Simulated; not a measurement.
# Be2TeBr2: from a guess to a relaxed structure

Aim: relax a trial structure of Be2TeBr2 and see where it ends.

Program: an electronic-structure code. Level of theory: DFT PBE, scalar-relativistic, plane waves, PAW. These are calculated values, not measurements.

3 further runs of the same task are left out: 2 that didn't finish, 1 set aside as unsound or not needed.

## Step 1: Starting point

Symmetry: P6/mmm, No. 191, hexagonal system. The conventional cell has a = 4.257 Å, b = 4.257 Å, c = 7.271 Å, α = 90.00°, β = 90.00°, γ = 120.00°. Around Be (site symmetry -6m2) lie 3 Be at 2.46 Å and 3 Te at 2.46 Å. Te (site symmetry 6/mmm) has 6 Be at 2.46 Å and 2 Br at 2.46 Å as nearest neighbours. Br (site symmetry 6mm) has 1 Br at 2.35 Å and 1 Te at 2.46 Å as nearest neighbours.

Coordinates:

```xyz
5
Lattice="4.2574 0.0000 0.0000 -2.1287 3.6870 0.0000 0.0000 0.0000 7.2706" Properties=species:S:1:pos:R:3 pbc="T T T"
Be    0.0000    2.4580    3.6353
Be    2.1287    1.2290    3.6353
Te    0.0000    0.0000    3.6353
Br    0.0000    0.0000    1.1733
Br    0.0000    0.0000    6.0973
```

A structure generator made this guess: random cell by space group and Wyckoff sites (P6/mmm, No. 191). The dimensions are guesses.

## Step 2: A first look at the guess

input.yaml

```yaml
crystal:
  lattice:
    - [4.25737715, 0.0, 0.0]
    - [-2.12868858, 3.68699677, 0.0]
    - [0.0, 0.0, 7.27057934]
  atoms:
    - { symbol: Be, position: [0.33333333, 0.66666667, 0.5] }
    - { symbol: Be, position: [0.66666667, 0.33333333, 0.5] }
    - { symbol: Te, position: [0.0, 0.0, 0.5] }
    - { symbol: Br, position: [0.0, 0.0, 0.16137913] }
    - { symbol: Br, position: [0.0, 0.0, 0.83862087] }
basis:
  ecutwfc: 420
kpoints:
  mp_grid: { grid: [6, 6, 4] }
hamiltonian:
  xc: pbe
scf:
  occupations: { method: gaussian, width: 0.1 }
  lower_state_search: "off"
output:
  forces: true
  stress: true
  eigenvalues: true
```

Launch:

```sh
> dft run input.yaml --threads 1 --pin off --max-ram 2048MiB --backend cpu --events-out ev --progress --plain --runs-dir out
```

What it wrote, shortened:

```text
Warning: RAYON_NUM_THREADS=1 ignored (pool sized by the plan → 1); use --threads N
[...]
Pseudopotentials: kind: paw
Pseudopotential: Be, paw, valence charge 2, recommended cutoff 420 eV (normal), Be.paw
Pseudopotential: Te, paw, valence charge 16, recommended cutoff 420 eV (normal), Te.paw
Pseudopotential: Br, paw, valence charge 7, recommended cutoff 420 eV (normal), Br.paw
Functional definition: PBE
[...]
Crystal: 5 atoms, lattice volume = 114.126 Å³
Basis set: ecut = 420 eV, 2215 PW (Γ), exchange–correlation on 60×60×100 points (8 copies of the dense FFT grid, shifted against one another)
Bands: 22, of which v1, the nominal top of the filled ones, is band 17 counted from 1 (16 counted from 0)
Symmetry: 24 space group operations
Space group: P6/mmm (ITA 191), of the structure as read, at distance tolerance 4.9e-5 Å
k-points: 21 of 144
[...]
SCF iter   1: F=—  HF=-12727.309337 eV  |F-HF|=—  |Δ(HF+E_count)|=         —  Δρ=5.66e-3  dr2=1.47e-1  ethr=1.77e-3  ⟨swp⟩=8.2  Hψ=2813  notcnv=0
[...]
SCF iter   7: F=-12727.290378 eV  HF=-12727.290378 eV  |F-HF|=1.91e-8  |Δ(HF+E_count)|=   3.18e-7  Δρ=9.53e-6  dr2=9.38e-8  ethr=2.94e-10  ⟨swp⟩=9.5  Hψ=2442  notcnv=0
[...]
SCF converged after 7 iterations
Free energy (F): -12727.290378 eV
[...]
E sigma→0 (E₀):  -12727.285834 eV
Entropy (-TS):   -0.009087 eV (-1.817 meV/atom)
Fermi energy:    6.734455 eV
[...]
--- Forces (eV/Å), atoms counted from 1 ---
  atom   1  Be     0.00000000     0.00000000    -0.00000000
  atom   2  Be    -0.00000000    -0.00000000     0.00000000
  atom   3  Te    -0.00000000     0.00000000     0.00000000
  atom   4  Br    -0.00000000     0.00000000     0.51715433
  atom   5  Br     0.00000000     0.00000000    -0.51715433
[...]
--- Stress (GPa, compression-positive) ---
        6.344738       0.000000      -0.000000
       -0.000000       6.344738      -0.000000
       -0.000000      -0.000000      38.315791
  P = ⅓ Tr σ = 17.0018 GPa (170.018 kbar)
--- Band table (eV; the first three rows and the last of 21) ---
  k-point 0: bands = ["-32.1221", "-32.0567", "-32.0567", "-31.9820", "-31.9820", "-11.3865", "-9.2256", "-7.5219", "0.5596", "1.0841", "1.4189", "1.4189", "3.5500", "3.5500", "3.9153", "3.9153", "5.4933", "5.5388", "5.5388", "7.0657", "10.2317", "10.3671"]
[...]
```

Wall time 4.4 s (1 thread of Arm Neoverse V1, shared host); peak memory 0.35 GiB.

From the probe: pressure 17.0 GPa, largest force 0.52 eV/Å, gap on this mesh none (metal). A guess like this is first relaxed loosely on the coarse mesh.

## Step 3: A loose first relaxation

Edit input.yaml of step 2 so:

```diff
@@ -24 +24,6 @@
   eigenvalues: true
+relax:
+  adjacent_minimum: "off"
+  f_tol: 0.04
+  max_steps: 70
+  cell: { stress_tol: 0.4 }
```

Launch:

```sh
> dft run input.yaml --threads 1 --pin off --max-ram 2048MiB --backend cpu --events-out ev --progress --plain --runs-dir out
```

What it wrote:

```text
Warning: RAYON_NUM_THREADS=1 ignored (pool sized by the plan → 1); use --threads N
Engine: dft, aarch64-unknown-linux-gnu
[... 5 set-up lines as earlier in the session ...]
  parameter kappa = 0.804
  parameter beta = 0.06672455060314922
  exchange = pbe_x(kappa = kappa, mu = beta*pi^2/3)
  correlation = pbe_c(beta = beta)
Crystal: 5 atoms, lattice volume = 114.126 Å³
Basis set: ecut = 420 eV, 2215 PW (Γ), exchange–correlation on 60×60×100 points (8 copies of the dense FFT grid, shifted against one another)
Bands: 22, of which v1, the nominal top of the filled ones, is band 17 counted from 1 (16 counted from 0)
[... 2 set-up lines as earlier in the session ...]
k-points: 21 of 144
Non-local potential: Be, projectors of the file, l = 0: 2, l = 1: 2, l = 2: 1
Non-local potential: Te, projectors of the file, l = 0: 2, l = 1: 2, l = 2: 2, l = 3: 2
Non-local potential: Br, projectors of the file, l = 0: 2, l = 1: 2, l = 2: 2
PAW form: soft (Blöchl's): semilocal exchange-correlation on the pseudo side does not see the compensation charge
PAW one-centre angular grid: Be, 110 points (default); XC on 64 Gauss nodes
PAW one-centre angular grid: Te, 590 points (default); XC on 64 Gauss nodes
PAW one-centre angular grid: Br, 110 points (default); XC on 64 Gauss nodes
Initial density: superposition of atomic densities (neutral atoms: chi_scale 0, normalization atom), corrected by the library's trained network
Initial wavefunctions: pseudopotential atomic-orbital guess
Functional: x = pbe(κ = 0.804, μ = 0.2195149727645171), c = pbe(β = 0.06672455060314922)
SCF iter   1: F=—  HF=-12727.309333 eV  |F-HF|=—  |Δ(HF+E_count)|=         —  Δρ=5.66e-3  dr2=1.47e-1  ethr=1.77e-3  ⟨swp⟩=8.2  Hψ=2813  notcnv=0
preconditioner: auto → LDOS  [insulator: Δε(μ)=0.342 eV  Ē_g=8.958 eV  σ=0.100 eV  W_gap=0.51  n_scr=22 (ndim 8)  ℏωp=16.3 eV  f_vac=0.072  D(μ)=2.30/eV (n_scr^D=10)  ε∞_Penn≈4.3  β→1.0]
SCF iter   2: F=—  HF=-12727.290501 eV  |F-HF|=—  |Δ(HF+E_count)|=   1.88e-2  Δρ=1.71e-3  dr2=2.52e-3  ethr=4.32e-4  ⟨swp⟩=2.3  Hψ=846  notcnv=0  defer=9
SCF iter   3: F=—  HF=-12727.290637 eV  |F-HF|=—  |Δ(HF+E_count)|=   1.36e-4  Δρ=6.55e-4  dr2=7.63e-4  ethr=7.42e-6  ⟨swp⟩=2.4  Hψ=831  notcnv=0  defer=9
SCF iter   4: F=—  HF=-12727.290381 eV  |F-HF|=—  |Δ(HF+E_count)|=   2.57e-4  Δρ=2.14e-4  dr2=9.47e-5  ethr=2.24e-6  ⟨swp⟩=2.5  Hψ=812  notcnv=0  defer=9
SCF iter   5: F=—  HF=-12727.290376 eV  |F-HF|=—  |Δ(HF+E_count)|=   5.00e-6  Δρ=8.44e-5  dr2=1.04e-5  ethr=2.79e-7  ⟨swp⟩=2.6  Hψ=681  notcnv=0  defer=9
SCF iter   6: F=—  HF=-12727.290377 eV  |F-HF|=—  |Δ(HF+E_count)|=   1.61e-6  Δρ=2.99e-5  dr2=7.58e-7  ethr=3.06e-8  ⟨swp⟩=2.2  Hψ=722  notcnv=0  defer=9
SCF iter   7: F=-12727.290378 eV  HF=-12727.290378 eV  |F-HF|=1.86e-8  |Δ(HF+E_count)|=   3.16e-7  Δρ=9.52e-6  dr2=9.37e-8  ethr=2.94e-10  ⟨swp⟩=9.4  Hψ=2429  notcnv=0
SCF 1 converged in 7 iterations: F = -12727.290378 eV  dr2 = 9.37e-8
relax step   1: F+E_penalty+E_count = -12727.29037768 eV  Δ(F+E_penalty+E_count) = +0.000e0 eV  max|allowed force component| = 5.172e-1 eV/Å  Δτ_max = 0.0000 Å  P = +17.002 GPa  Ω = 114.126 Å³  (7 SCF iters, dr2 threshold 1.00e-7 eV, accepted)
Crystal: 5 atoms, lattice volume = 122.026 Å³
Basis set: ecut = 420 eV, 2383 PW (Γ), exchange–correlation on 60×60×100 points (8 copies of the dense FFT grid, shifted against one another)
Initial density: handed on by an earlier stage of this run
Initial wavefunctions: those handed on with the density
iter 1 solved again at ethr=2.21e-3 eV; its pass at ethr=3.10e-3 eV (dr2=7.51e-1 eV) is discarded
SCF iter   1: F=—  HF=-12728.552209 eV  |F-HF|=—  |Δ(HF+E_count)|=         —  Δρ=9.20e-3  dr2=7.56e-1  ethr=2.21e-3  ⟨swp⟩=1.0  Hψ=2854  notcnv=0
preconditioner: auto → LDOS  [insulator: Δε(μ)=0.126 eV  Ē_g=8.604 eV  σ=0.100 eV  W_gap=0.59  n_scr=22 (ndim 8)  ℏωp=15.8 eV  f_vac=0.082  D(μ)=2.24/eV (n_scr^D=10)  ε∞_Penn≈4.4  β→1.0]
SCF iter   2: F=—  HF=-12728.397898 eV  |F-HF|=—  |Δ(HF+E_count)|=   1.54e-1  Δρ=6.77e-3  dr2=7.36e-2  ethr=2.21e-3  ⟨swp⟩=2.8  Hψ=905  notcnv=0  defer=3
SCF iter   3: F=—  HF=-12728.389288 eV  |F-HF|=—  |Δ(HF+E_count)|=   8.61e-3  Δρ=2.87e-3  dr2=2.70e-2  ethr=2.16e-4  ⟨swp⟩=2.2  Hψ=885  notcnv=0  defer=7
SCF iter   4: F=—  HF=-12728.383159 eV  |F-HF|=—  |Δ(HF+E_count)|=   6.13e-3  Δρ=6.63e-4  dr2=1.08e-3  ethr=7.95e-5  ⟨swp⟩=2.0  Hψ=623  notcnv=0  defer=7
SCF iter   5: F=—  HF=-12728.382953 eV  |F-HF|=—  |Δ(HF+E_count)|=   2.06e-4  Δρ=1.90e-4  dr2=8.09e-5  ethr=3.17e-6  ⟨swp⟩=2.0  Hψ=622  notcnv=0  defer=7
SCF iter   6: F=—  HF=-12728.383140 eV  |F-HF|=—  |Δ(HF+E_count)|=   1.87e-4  Δρ=3.96e-5  dr2=4.75e-6  ethr=2.38e-7  ⟨swp⟩=2.0  Hψ=671  notcnv=0  defer=7
SCF iter   7: F=-12728.383139 eV  HF=-12728.383139 eV  |F-HF|=6.25e-8  |Δ(HF+E_count)|=   5.95e-7  Δρ=4.68e-6  dr2=8.16e-8  ethr=1.47e-9  ⟨swp⟩=9.9  Hψ=2612  notcnv=0
the search or the solves at the SCF's close seem to have found levels that the self-consistency loop had missed (the run counts 2). By its estimate they hold under 1e-12 electrons; where the run keeps them, the occupations were computed again with them
SCF 2 converged in 7 iterations: F = -12728.383139 eV  dr2 = 8.16e-8
relax step   2: F+E_penalty+E_count = -12728.38313907 eV  Δ(F+E_penalty+E_count) = -1.093e0 eV  max|allowed force component| = 6.469e-1 eV/Å  Δτ_max = 0.0016 Å  P = +10.010 GPa  Ω = 122.026 Å³  energy of the carried Pulay correction = -1.131e-3 eV  (7 SCF iters, dr2 threshold 5.00e-7 eV, accepted)
Crystal: 5 atoms, lattice volume = 133.306 Å³
Basis set: ecut = 420 eV, 2625 PW (Γ), exchange–correlation on 60×60×100 points (8 copies of the dense FFT grid, shifted against one another)
iter 1 solved again at ethr=2.62e-3 eV; its pass at ethr=3.10e-3 eV (dr2=8.90e-1 eV) is discarded
SCF iter   1: F=—  HF=-12729.212589 eV  |F-HF|=—  |Δ(HF+E_count)|=         —  Δρ=9.28e-3  dr2=8.94e-1  ethr=2.62e-3  ⟨swp⟩=1.0  Hψ=2969  notcnv=0
preconditioner: auto → LDOS  [metal: Δε(μ)=0.074 eV  Ē_g=9.015 eV  σ=0.100 eV  W_gap=0.37  n_scr=22 (ndim 8)  ℏωp=15.8 eV  f_vac=0.097  D(μ)=3.30/eV (n_scr^D=22)  β→1.0]
SCF iter   2: F=—  HF=-12729.042223 eV  |F-HF|=—  |Δ(HF+E_count)|=   1.70e-1  Δρ=6.79e-3  dr2=7.94e-2  ethr=2.62e-3  ⟨swp⟩=2.1  Hψ=751  notcnv=0
preconditioner: auto → Resta (q_TF=auto, 2.173 Å⁻¹)  ε∞=4.3  [insulator: Δε(μ)=0.236 eV  Ē_g=8.738 eV  σ=0.100 eV  W_gap=0.57  n_scr=22 (ndim 8)  ℏωp=15.8 eV  f_vac=0.095  D(μ)=0.39/eV (n_scr^D=0)  ε∞_Penn≈4.3  β→0.5]
SCF iter   3: F=—  HF=-12729.022482 eV  |F-HF|=—  |Δ(HF+E_count)|=   1.97e-2  Δρ=1.96e-3  dr2=6.34e-3  ethr=2.33e-4  ⟨swp⟩=2.0  Hψ=819  notcnv=0  defer=6
SCF iter   4: F=—  HF=-12729.022812 eV  |F-HF|=—  |Δ(HF+E_count)|=   3.29e-4  Δρ=6.46e-4  dr2=1.02e-3  ethr=1.87e-5  ⟨swp⟩=2.7  Hψ=734  notcnv=0  defer=6
SCF iter   5: F=—  HF=-12729.023021 eV  |F-HF|=—  |Δ(HF+E_count)|=   2.09e-4  Δρ=1.39e-4  dr2=5.70e-5  ethr=2.99e-6  ⟨swp⟩=2.0  Hψ=643  notcnv=0  defer=6
SCF iter   6: F=—  HF=-12729.023318 eV  |F-HF|=—  |Δ(HF+E_count)|=   2.97e-4  Δρ=3.86e-5  dr2=3.21e-6  ethr=1.68e-7  ⟨swp⟩=2.5  Hψ=822  notcnv=0  defer=6
SCF iter   7: F=-12729.023322 eV  HF=-12729.023322 eV  |F-HF|=6.31e-8  |Δ(HF+E_count)|=   3.38e-6  Δρ=1.25e-5  dr2=4.06e-7  ethr=1.47e-9  ⟨swp⟩=9.6  Hψ=2639  notcnv=0
SCF 3 converged in 7 iterations: F = -12729.023322 eV  dr2 = 4.06e-7
relax step   3: F+E_penalty+E_count = -12729.02332160 eV  Δ(F+E_penalty+E_count) = -6.402e-1 eV  max|allowed force component| = 3.914e-1 eV/Å  Δτ_max = 0.0206 Å  P = +4.107 GPa  Ω = 133.306 Å³  energy of the carried Pulay correction = -2.622e-3 eV  (7 SCF iters, dr2 threshold 5.00e-7 eV, accepted)
[... from here on, the SCF cycles and remarks between the steps are left out ...]
relax step   4: F+E_penalty+E_count = -12729.21762587 eV  Δ(F+E_penalty+E_count) = -1.943e-1 eV  max|allowed force component| = 3.497e-1 eV/Å  Δτ_max = 0.0223 Å  P = +1.015 GPa  Ω = 142.636 Å³  energy of the carried Pulay correction = -3.757e-3 eV  (6 SCF iters, dr2 threshold 5.00e-7 eV, accepted)
relax step   5: F+E_penalty+E_count = -12729.30899484 eV  Δ(F+E_penalty+E_count) = -9.137e-2 eV  max|allowed force component| = 3.692e-1 eV/Å  Δτ_max = 0.0826 Å  P = -0.159 GPa  Ω = 150.231 Å³  energy of the carried Pulay correction = -4.623e-3 eV  (6 SCF iters, dr2 threshold 5.00e-7 eV, accepted)
relax step   6: F+E_penalty+E_count = -12729.34430548 eV  Δ(F+E_penalty+E_count) = -3.531e-2 eV  max|allowed force component| = 5.445e-2 eV/Å  Δτ_max = 0.1017 Å  P = -0.081 GPa  Ω = 156.572 Å³  energy of the carried Pulay correction = -5.309e-3 eV  (6 SCF iters, dr2 threshold 5.00e-7 eV, accepted)
relax step   7: F+E_penalty+E_count = -12729.34632682 eV  Δ(F+E_penalty+E_count) = -2.021e-3 eV  max|allowed force component| = 1.785e-2 eV/Å  Δτ_max = 0.0082 Å  P = +0.009 GPa  Ω = 155.192 Å³  energy of the carried Pulay correction = -5.163e-3 eV  (5 SCF iters, dr2 threshold 5.00e-7 eV, accepted)
relax step   8: F+E_penalty+E_count = -12729.37081957 eV  Δ(F+E_penalty+E_count) = -2.449e-2 eV  max|allowed force component| = 1.892e-2 eV/Å  Δτ_max = 0.0000 Å  P = +0.269 GPa  Ω = 155.192 Å³  stress off target by 7.09e-1 GPa  SCF on the basis re-selected at this cell (its energy is not comparable with the rows above)  (5 SCF iters)
relax step   9: F+E_penalty+E_count = -12729.38080932 eV  Δ(F+E_penalty+E_count) = -9.990e-3 eV  max|allowed force component| = 6.263e-2 eV/Å  Δτ_max = 0.0421 Å  P = -0.033 GPa  Ω = 159.163 Å³  energy of the carried Pulay correction = -3.970e-4 eV  (6 SCF iters, dr2 threshold 5.00e-7 eV, accepted)
relax step  10: F+E_penalty+E_count = -12729.38297495 eV  Δ(F+E_penalty+E_count) = -2.166e-3 eV  max|allowed force component| = 3.811e-2 eV/Å  Δτ_max = 0.0265 Å  P = -0.034 GPa  Ω = 160.970 Å³  energy of the carried Pulay correction = -5.872e-4 eV  (5 SCF iters, dr2 threshold 2.45e-7 eV, accepted)
iter 1 solved again at ethr=5.93e-6 eV; its pass at ethr=3.10e-3 eV (dr2=2.02e-3 eV) is discarded
SCF iter   1: F=—  HF=-12729.381802 eV  |F-HF|=—  |Δ(HF+E_count)|=         —  Δρ=1.32e-4  dr2=1.17e-6  ethr=5.93e-6  ⟨swp⟩=3.0  Hψ=4028  notcnv=0
eigensolver tolerance schedule: the retry pair's looser diagonalisation over-reported the residual by 1726.05 of it (diagonalisation noise at an unbounded share of the residual, at the tolerance the schedule requests for it); recorded, not acted on — ethr = c·dr2/N_el stays at c = 1.0e-1
preconditioner: auto → Resta (q_TF=auto, 2.105 Å⁻¹)  ε∞=4.1  [insulator: Δε(μ)=0.266 eV  Ē_g=8.109 eV  σ=0.100 eV  W_gap=0.64  n_scr=22 (ndim 8)  ℏωp=14.3 eV  f_vac=0.160  D(μ)=0.38/eV (n_scr^D=0)  ε∞_Penn≈4.1]
SCF iter   2: F=—  HF=-12729.382960 eV  |F-HF|=—  |Δ(HF+E_count)|=   1.16e-3  Δρ=6.66e-5  dr2=2.18e-7  ethr=3.43e-9  ⟨swp⟩=3.9  Hψ=1113  notcnv=0
SCF iter   3: F=—  HF=-12729.383483 eV  |F-HF|=—  |Δ(HF+E_count)|=   5.22e-4  Δρ=1.54e-5  dr2=1.53e-8  ethr=6.41e-10  ⟨swp⟩=3.0  Hψ=839  notcnv=0
SCF iter   4: F=-12729.383517 eV  HF=-12729.383517 eV  |F-HF|=8.47e-9  |Δ(HF+E_count)|=   3.41e-5  Δρ=7.23e-7  dr2=1.18e-9  ethr=9.41e-12  ⟨swp⟩=8.0  Hψ=2492  notcnv=0
SCF 11 converged in 4 iterations: F = -12729.383517 eV  dr2 = 1.18e-9
relax step  11: F+E_penalty+E_count = -12729.38351684 eV  Δ(F+E_penalty+E_count) = -5.419e-4 eV  max|allowed force component| = 3.809e-2 eV/Å  Δτ_max = 0.0000 Å  P = -0.037 GPa  Ω = 160.970 Å³  stress off target by 8.99e-2 GPa  SCF on the basis re-selected at this cell (its energy is not comparable with the rows above)  (4 SCF iters)
basis re-selected at this cell: Δ(F+E_penalty+E_count) = -5.419e-4 eV, ΔP = -0.003 GPa vs the last step (what re-selecting the basis moved, of the pressure what is left beyond the Pulay correction that the steps carried, after the strain that the cell walked since its last selection, with what the two solves' SCF thresholds leave and, on support functions, any second-order correction that the steps lacked; it is no measure of the basis error at this ecutwfc). This SCF's stress stands 8.99e-2 GPa from its target on what of the cell is left free (relax.cell.stress_tol is 4.00e-1 GPa) and its largest allowed force component is 3.81e-2 eV/Å (relax.f_tol is 4.00e-2 eV/Å): within both
SCF converged after 4 iterations
Free energy (F): -12729.383517 eV
Harris-Foulkes:  -12729.383517 eV  (|F-HF|=8.47e-9)
Internal energy: -12729.381629 eV  (E = F + TS)
E sigma→0 (E₀):  -12729.382573 eV
Entropy (-TS):   -0.001888 eV (-0.378 meV/atom)
Fermi energy:    2.420933 eV
--- Per-component energies (eV) ---
  E_band       = -437.270598
  E_kinetic    = 476.281012
  E_local      = -3130.832965  (includes V_loc(G=0)·N_el)
  E_nonlocal   = -159.995369
  E_hartree    = 1563.518236
  E_xc         = -686.431608
  E_vxc        = -344.519835  (∫ρ·V_xc dr)
  E_paw        = -9274.394410  (= ΣΔE_a)
  E_vpaw       = -405.239486  (= ΣTr[D̂ρ^β])
  E_aug_tail   = -0.000185  (compensation charges beyond the density's cutoff)
  E_ewald      = -1517.526340
  E_smearing   = -0.001888  (= −TS)
  E_closure    = 0.000000  (closes the sum)
  Σ components = -12729.383517   (vs F -12729.383517, Δ=0.00e0)
--- Forces (eV/Å), atoms counted from 1 ---
  atom   1  Be     0.00000000     0.00000000     0.00000000
  atom   2  Be    -0.00000000    -0.00000000    -0.00000000
  atom   3  Te    -0.00000000     0.00000000     0.00000000
  atom   4  Br     0.00000000     0.00000000     0.03809206
  atom   5  Br     0.00000000    -0.00000000    -0.03809206
  max |Σ_I F_I| component: 7.40e-17 eV/Å
--- Stress (GPa, compression-positive) ---
       -0.010148       0.000000       0.000000
        0.000000      -0.010148       0.000000
        0.000000       0.000000      -0.089943
  P = ⅓ Tr σ = -0.0367 GPa (-0.367 kbar)
--- Band table (eV; the first three rows and the last of 21) ---
  k-point 0: bands = ["-35.9027", "-35.8802", "-35.8802", "-35.8065", "-35.8065", "-12.5521", "-12.0057", "-9.9881", "-2.7213", "-1.4570", "-1.4570", "-0.5757", "0.7621", "0.7621", "1.1063", "1.1063", "1.1595", "1.9400", "1.9400", "3.0267", "5.4357", "6.0912"]
  k-point 1: bands = ["-35.9027", "-35.8803", "-35.8803", "-35.8065", "-35.8065", "-12.5210", "-12.0578", "-9.9511", "-2.9316", "-1.4531", "-1.4531", "-0.2281", "0.6872", "0.6872", "1.1855", "1.1855", "1.2742", "1.9400", "1.9400", "2.7864", "5.4360", "5.8016"]
  k-point 2: bands = ["-35.9027", "-35.8803", "-35.8803", "-35.8066", "-35.8066", "-12.4823", "-12.1168", "-9.9147", "-3.1041", "-1.4491", "-1.4491", "0.0759", "0.6306", "0.6306", "1.2464", "1.2464", "1.5365", "1.9401", "1.9401", "2.3967", "5.4362", "5.5604"]
  k-point 20: bands = ["-35.9023", "-35.8804", "-35.8804", "-35.8058", "-35.8058", "-12.3208", "-12.0403", "-9.5087", "-3.9429", "-3.9429", "-2.7424", "-0.1095", "-0.1095", "0.6026", "0.6026", "0.7558", "3.9552", "4.0069", "4.4749", "4.4749", "4.7081", "4.7081"]
--- Relaxed structure (9 steps of the walk, 9 accepted, 2 SCFs on fresh bases) ---
  F+E_penalty+E_count = -12729.38351684 eV   max|allowed force component| = 3.809e-2 eV/Å   (the final SCF, on the basis selected at the relaxed cell)
  cell:  # Å, volume = 160.9695 Å³
    - [4.557022786605823, 3.0899285708645828e-9, -1.1381987176282797e-32]
    - [-2.2785113959788688, 3.946497497280231, 1.2718020677668128e-32]
    - [-2.0207515022058192e-32, 1.3850943471871695e-32, 8.950569686551583]
  atoms:
    - { symbol: Be, position: [0.3333333333333333, 0.6666666666666665, 0.49999999999999994] }
    - { symbol: Be, position: [0.6666666666666666, 0.3333333333333332, 0.49999999999999994] }
    - { symbol: Te, position: [-1.659377648284821e-33, 2.263548628509552e-34, 0.49999999999999994] }
    - { symbol: Br, position: [-2.144846093898673e-33, 9.141254041013785e-34, 0.20115761312754238] }
    - { symbol: Br, position: [-2.592432734355883e-33, -2.524727281624564e-34, 0.7988423868724576] }
```

Run time: 52 s. Hardware: 1 thread of Arm Neoverse V1, shared host; peak memory 0.41 GiB.

Relaxation path:

| step | E - E(step 1) (eV/cell) | largest force component (eV/Å) | pressure (GPa) | volume (Å³) |
| --- | --- | --- | --- | --- |
| 1 | 0.0000 | 0.5172 | 17.00 | 114.13 |
| 2 | -1.0928 | 0.6469 | 10.01 | 122.03 |
| 3 | -1.7329 | 0.3914 | 4.11 | 133.31 |
| 4 | -1.9272 | 0.3497 | 1.02 | 142.64 |
| 5 | -2.0186 | 0.3692 | -0.16 | 150.23 |
| 6 | -2.0539 | 0.0545 | -0.08 | 156.57 |
| 7 | -2.0559 | 0.0179 | 0.01 | 155.19 |
| 8 | -2.0804 | 0.0189 | 0.27 | 155.19 |
| 9 | -2.0904 | 0.0626 | -0.03 | 159.16 |
| 10 | -2.0926 | 0.0381 | -0.03 | 160.97 |
| 11 | -2.0931 | 0.0381 | -0.04 | 160.97 |

Step 1 is the start. Steps 8, 11 each repeat the geometry before them on a plane-wave basis chosen anew, so the energy can jump there without any move.

|  | before | after | change |
| --- | --- | --- | --- |
| a (Å) | 4.257 | 4.557 | +7.0 % |
| b (Å) | 4.257 | 4.557 | +7.0 % |
| c (Å) | 7.271 | 8.951 | +23.1 % |
| volume (Å³/atom) | 22.83 | 32.19 | +41.0 % |
| shortest distance (Å) | 2.347 | 2.631 | +12.1 % |
| space group (0.01 Å) | P6/mmm | P6/mmm | same |

The end holds layers, chains or molecules that no bond joins, and this functional has no dispersion term, so the space between them comes out too large.

Forces and stress were held to the start's 24 operations: a distortion of lower symmetry was not tested.

(Part 1 of 2 ends here.)
